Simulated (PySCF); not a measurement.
# HfN4H8: NMR shieldings, spin-spin couplings, relativistic core levels

What do calculations give for the NMR shieldings, spin-spin couplings, relativistic core levels of HfN4H8 (`[NH2][Hf]([NH2])([NH2])[NH2]`)?

Programs: PySCF 2.14.0, with routines of our own; each step states its level. All values are computed. Atoms count from 0.

## Step 1: The system as given

13 atoms, charge 0, multiplicity 1; geometry from: GFN2-xTB.

## Step 2: Geometry optimisation at PBE0-D3(BJ)/def2-SVP

The job: settings as JSON, then the geometry in Å.

```
{"job": {"xc": "PBE0", "basis": "def2-SVP", "d3": "d3bj", "grid": 1, "maxiter": 30, "shake": 0.03, "kind": "geom"}, "charge": 0, "multiplicity": 1}
Hf     0.072150    -0.086720     0.012250
N      0.089150    -0.182770     2.026750
H     -0.816400    -0.525540     2.434810
H      0.429080     0.694790     2.534610
N      1.858190    -0.086220    -0.882290
H      2.583020    -0.546490    -0.338440
H      2.292150     0.848200    -1.057880
N     -0.767620     1.788720    -0.570990
H     -0.523290     2.108130    -1.424320
H     -1.845090     1.783410    -0.552530
N     -1.184370    -1.569180    -0.606020
H     -1.142300    -2.358600     0.025390
H     -1.014020    -1.919850    -1.579140
```

Started as:

```
> OMP_NUM_THREADS=1 python heavy_run.py task.json out
```

This one command runs all jobs of the session in turn.

What it wrote:

```text
step   0  E = -271.51333978  max force = 0.079647
step   1  E = -271.53611434  max force = 0.018392
step   2  E = -271.54128333  max force = 0.013083
step   3  E = -271.54650300  max force = 0.012802
step   4  E = -271.54915183  max force = 0.008160
step   5  E = -271.55081757  max force = 0.005727
step   6  E = -271.55203926  max force = 0.005188
step   7  E = -271.55340656  max force = 0.005477
step   8  E = -271.55513997  max force = 0.009201
step   9  E = -271.55708470  max force = 0.007574
step  10  E = -271.55909085  max force = 0.004796
step  11  E = -271.55934550  max force = 0.001935
step  12  E = -271.55943498  max force = 0.000821
step  13  E = -271.55946910  max force = 0.001032
step  14  E = -271.55949999  max force = 0.000655
step  15  E = -271.55951348  max force = 0.000489
step  16  E = -271.55952368  max force = 0.000457
step  17  E = -271.55952853  max force = 0.000316
optimisation converged
```

It took 3.9 min on 1 thread of Intel Xeon at 2.70GHz, shared host; peak memory 0.48 GiB.

The steps of the relaxation:

```csv
step,energy from step 0 (eV),largest force component (eV/Å)
0,0.0000,4.0956
1,-0.6197,0.9458
2,-0.7604,0.6728
3,-0.9024,0.6583
4,-0.9745,0.4196
5,-1.0198,0.2945
6,-1.0531,0.2668
7,-1.0903,0.2816
8,-1.1374,0.4731
9,-1.1904,0.3895
10,-1.2450,0.2466
11,-1.2519,0.0995
12,-1.2543,0.0422
13,-1.2552,0.0531
14,-1.2561,0.0337
15,-1.2565,0.0251
16,-1.2567,0.0235
17,-1.2569,0.0162
```

Close pairs (by a distance rule), those that changed most:

```csv
bond,before (Å),after (Å),change (Å)
Hf0–H5,2.577,2.800,+0.223
Hf0–H11,2.576,2.747,+0.171
Hf0–H2,2.617,2.745,+0.128
Hf0–N7,2.136,2.050,-0.086
N7–H8,0.943,1.019,+0.076
N7–H9,1.078,1.017,-0.061
N1–H3,1.069,1.017,-0.053
Hf0–N4,1.998,2.049,+0.051
```

The end geometry stands in the next job.

| at the end point | value |
| --- | --- |
| point group (found at 0.08 Å tolerance) | C1 |
| rotational constants (GHz, main isotopes) | 2.607, 2.527, 2.520 |
| dipole moment (D) | 0.04 |

## Step 3: NMR shieldings: PBE/pcJ-1 Hf:dyall-v2z, spin–orbit

The job: settings as JSON, then the geometry in Å.

```
{"job": {"kind": "hnmr", "xc": "PBE", "basis": {"default": "pcJ-1", "Hf": "dyall-v2z"}, "rel": "so"}, "charge": 0, "multiplicity": 1}
Hf    -0.002983    -0.005881     0.000879
N     -0.107962     0.072771     2.045203
H     -0.936551    -0.190717     2.575779
H      0.626992     0.304667     2.708314
N      1.956531     0.052312    -0.594683
H      2.543572    -0.708333    -0.926720
H      2.492069     0.915865    -0.662777
N     -0.957392     1.611540    -0.820295
H     -0.833557     1.903159    -1.788741
H     -1.573892     2.282623    -0.369406
N     -0.880609    -1.751883    -0.619389
H     -0.777744    -2.638077    -0.128150
H     -1.517825    -1.900166    -1.397815
```

Level: PBE/pcJ-1 Hf:dyall-v2z GIAO NMR shielding, X2C with spin-orbit coupling, screened-nuclear two-electron part, Gaussian nuclei, gas phase.

What it wrote:

```text
spin-free SCF
coarse grid: 49096 points
cycle   1  E = -15302.4437453894  dE = -4.693e-01  |g| = 2.096e+00  |ddm| = 3.366e+00
cycle   2  E = -15300.1584642864  dE =  2.285e+00  |g| = 4.822e+00  |ddm| = 2.998e+00
cycle   3  E = -15302.7055785622  dE = -2.547e+00  |g| = 6.702e-01  |ddm| = 2.495e+00
cycle   4  E = -15302.7516258435  dE = -4.605e-02  |g| = 4.920e-01  |ddm| = 1.025e+00
cycle   5  E = -15302.7930996063  dE = -4.147e-02  |g| = 1.495e-01  |ddm| = 3.786e-01
cycle   6  E = -15302.7978082977  dE = -4.709e-03  |g| = 1.799e-02  |ddm| = 1.109e-01
cycle   7  E = -15302.7978791133  dE = -7.082e-05  |g| = 5.414e-03  |ddm| = 1.691e-02
cycle   8  E = -15302.7978805519  dE = -1.439e-06  |g| = 1.492e-03  |ddm| = 2.240e-03
final grid: 102320 points
cycle   9  E = -15302.7999425932  dE = -5.267e-05  |g| = 5.324e-02  |ddm| = 3.580e-03
cycle  10  E = -15302.7999273679  dE =  1.523e-05  |g| = 9.118e-03  |ddm| = 8.111e-03
cycle  11  E = -15302.7998445431  dE =  8.282e-05  |g| = 2.209e-02  |ddm| = 1.944e-02
cycle  12  E = -15302.7999452935  dE = -1.008e-04  |g| = 2.196e-03  |ddm| = 1.335e-02
cycle  13  E = -15302.7999454792  dE = -1.857e-07  |g| = 8.303e-05  |ddm| = 4.813e-04
cycle  14  E = -15302.7999454807  dE = -1.515e-09  |g| = 1.811e-05  |ddm| = 6.571e-05
converged SCF energy = -15302.7999454807
two-component SCF
cycle   1  E = -15296.6228976380  dE = -1.530e+04  |FDS-SDF| = 3.867e+02
cycle   2  E = -15312.6934940507  dE = -1.607e+01  |FDS-SDF| = 4.942e-01
cycle   3  E = -15312.6932863409  dE =  2.077e-04  |FDS-SDF| = 1.413e-01
cycle   4  E = -15312.6920047626  dE =  1.282e-03  |FDS-SDF| = 2.231e-01
cycle   5  E = -15312.6936798488  dE = -1.675e-03  |FDS-SDF| = 2.204e-02
cycle   6  E = -15312.6937049691  dE = -2.512e-05  |FDS-SDF| = 1.095e-02
cycle   7  E = -15312.6937327057  dE = -2.774e-05  |FDS-SDF| = 9.099e-04
cycle   8  E = -15312.6937327917  dE = -8.605e-08  |FDS-SDF| = 1.909e-04
cycle   9  E = -15312.6937328023  dE = -1.061e-08  |FDS-SDF| = 2.069e-05
converged, E = -15312.6937328023

Field gradients (au) and densities at the nuclei (bohr^-3)
atom        Vxx        Vyy        Vzz        centre      nuclear mean
  0 Hf    -0.0848    -0.1389     0.2236    1213715.453    1130087.176
  1 N      0.0515     0.6183    -0.6698        204.720        204.715
  2 H     -0.1683    -0.2260     0.3942          0.474          0.474
  3 H     -0.1719    -0.2263     0.3983          0.475          0.475
  4 N      0.0509     0.6185    -0.6694        204.719        204.714
  5 H     -0.1721    -0.2265     0.3986          0.475          0.475
  6 H     -0.1685    -0.2261     0.3946          0.474          0.474
  7 N      0.0531     0.6206    -0.6737        204.719        204.714
  8 H     -0.1677    -0.2257     0.3934          0.473          0.473
  9 H     -0.1719    -0.2265     0.3983          0.475          0.475
 10 N      0.0524     0.6200    -0.6723        204.719        204.714
 11 H     -0.1685    -0.2261     0.3947          0.474          0.474
 12 H     -0.1716    -0.2265     0.3981          0.475          0.475
without picture change
  0 Hf                           0.2935                   3064246.650

Core orbital energies (eV)
atom   shell        mean    spread
  0 Hf 1s       -65060.040   0.000
  0 Hf 2s       -11123.724   0.000
  0 Hf 3s        -2533.679   0.000
  0 Hf 4s         -509.031   0.000
  0 Hf 5s          -65.151   0.000
  0 Hf 2p1/2    -10622.385   0.000
  0 Hf 2p3/2     -9437.008   0.001
  0 Hf 3p1/2     -2312.044   0.000
  0 Hf 3p3/2     -2057.452   0.002
  0 Hf 4p1/2      -418.263   0.000
  0 Hf 4p3/2      -359.924   0.005
  0 Hf 5p1/2       -39.589   0.000
  0 Hf 5p3/2       -31.962   0.006
  0 Hf 3d3/2     -1682.932   0.002
  0 Hf 3d5/2     -1627.664   0.003
  0 Hf 4d3/2      -210.874   0.005
  0 Hf 4d5/2      -200.143   0.012
  0 Hf 4f5/2       -16.143   0.014
  0 Hf 4f7/2       -14.437   0.029

vertical triplet (scalar unrestricted SCF): 4.716 eV

Shielding tensors (ppm)
atom      isotropic    diamagn.    paramagn.     s11        s22        s33       span
  0 Hf     6056.04     7500.65    -1444.60    6021.80    6070.05    6076.28      54.48
  1 N       115.27      314.50     -199.23     -60.32     143.30     262.83     323.15
  2 H        27.76       30.43       -2.67      23.41      25.55      34.32      10.91
  3 H        27.43       30.40       -2.97      22.61      23.87      35.81      13.20
  4 N       116.40      314.44     -198.04     -57.49     144.54     262.15     319.64
  5 H        27.49       30.40       -2.92      22.63      24.00      35.82      13.19
  6 H        27.74       30.42       -2.68      23.50      25.38      34.33      10.82
  7 N       116.29      314.47     -198.18     -55.94     142.05     262.76     318.69
  8 H        27.82       30.42       -2.60      23.56      25.54      34.35      10.79
  9 H        27.49       30.40       -2.91      22.70      23.89      35.88      13.19
 10 N       116.85      314.43     -197.58     -54.53     142.59     262.49     317.02
 11 H        27.78       30.40       -2.62      23.55      25.36      34.43      10.88
 12 H        27.55       30.38       -2.84      22.74      24.05      35.85      13.12
```

Run time: 5.6 min. Hardware: 1 thread of Intel Xeon at 2.70GHz, shared host; peak memory 1.9 GiB.

From this job:

| quantity | value |
| --- | --- |
| energy from spin-orbit coupling | -9.8938 Eh |

The fields below are evaluated on a grid from the run's orbitals.

Frontier orbitals at PBE/dyall-v2z+pcJ-1, with the share of their density that lies nearest to each atom:

| orbital | energy (eV) | lies on |
| --- | --- | --- |
| HOMO | -5.20 | N4, N7 about 35 % each |
| LUMO | -0.43 | 8 H atoms about 9 % each |

ELF in a plane through or near 4 of the atoms.

Values, 10 rows by 14 columns:
```
0.00 0.00 0.00 0.00 0.00 0.00 0.00 0.00 0.00 0.00 0.00 0.00 0.00 0.00
0.00 0.00 0.00 0.00 0.00 0.00 0.00 0.00 0.01 0.01 0.00 0.00 0.00 0.00
0.00 0.00 0.00 0.00 0.00 0.00 0.01 0.46 0.96 0.92 0.15 0.01 0.00 0.00
0.00 0.00 0.00 0.00 0.00 0.01 0.08 0.48 0.74 0.76 0.41 0.09 0.00 0.00
0.00 0.00 0.00 0.00 0.03 0.04 0.40 0.36 0.56 0.79 0.41 0.05 0.00 0.00
0.00 0.00 0.00 0.01 0.06 0.07 0.47 0.61 0.25 0.12 0.05 0.00 0.00 0.00
0.00 0.00 0.00 0.00 0.01 0.01 0.03 0.42 0.64 0.69 0.73 0.31 0.00 0.00
0.00 0.00 0.00 0.00 0.00 0.00 0.03 0.42 0.96 0.87 0.23 0.08 0.00 0.00
0.00 0.00 0.00 0.00 0.00 0.00 0.00 0.11 0.75 0.61 0.03 0.00 0.00 0.00
0.00 0.00 0.00 0.00 0.00 0.00 0.00 0.00 0.00 0.00 0.00 0.00 0.00 0.00
```
The map spans 9.4 Å across and 10.3 Å up, centred on the molecule. Atoms in the plane (x, y in Å): Hf0 (0.0, 0.0), H3 (1.1, 2.6), N10 (1.2, -1.6), H12 (1.1, -2.6).

log10 of the density (e/Å³) in the same plane.

Ten even steps from '0' (-4.0) to '9' (2.1):
```
0000000000000000000000000000
0000000000000000000000000000
0000000000000011111100000000
0000000000001123333321000000
0000000001112344555432210000
0000000111223455676543320000
0000001122233456776654321000
0000011233344556777654321000
0000122334456666666543321000
0000123344568998654433210000
0000123344568998655433210000
0000122334456666666544321000
0000112233344556777654331000
0000011122233456777654331000
0000000111223455676544321000
0000000001112344555432210000
0000000000001123343321100000
0000000000000011111100000000
0000000000000000000000000000
0000000000000000000000000000
```
The map spans 9.4 Å across and 10.3 Å up, centred on the molecule. Atoms in the plane (x, y in Å): Hf0 (0.0, 0.0), H3 (1.1, 2.6), N10 (1.2, -1.6), H12 (1.1, -2.6).

On the surface of density 0.002 e/bohr³ the electrostatic potential runs from -1.14 V near N4 to 1.23 V near Hf0.

[end of part 1 of 2]
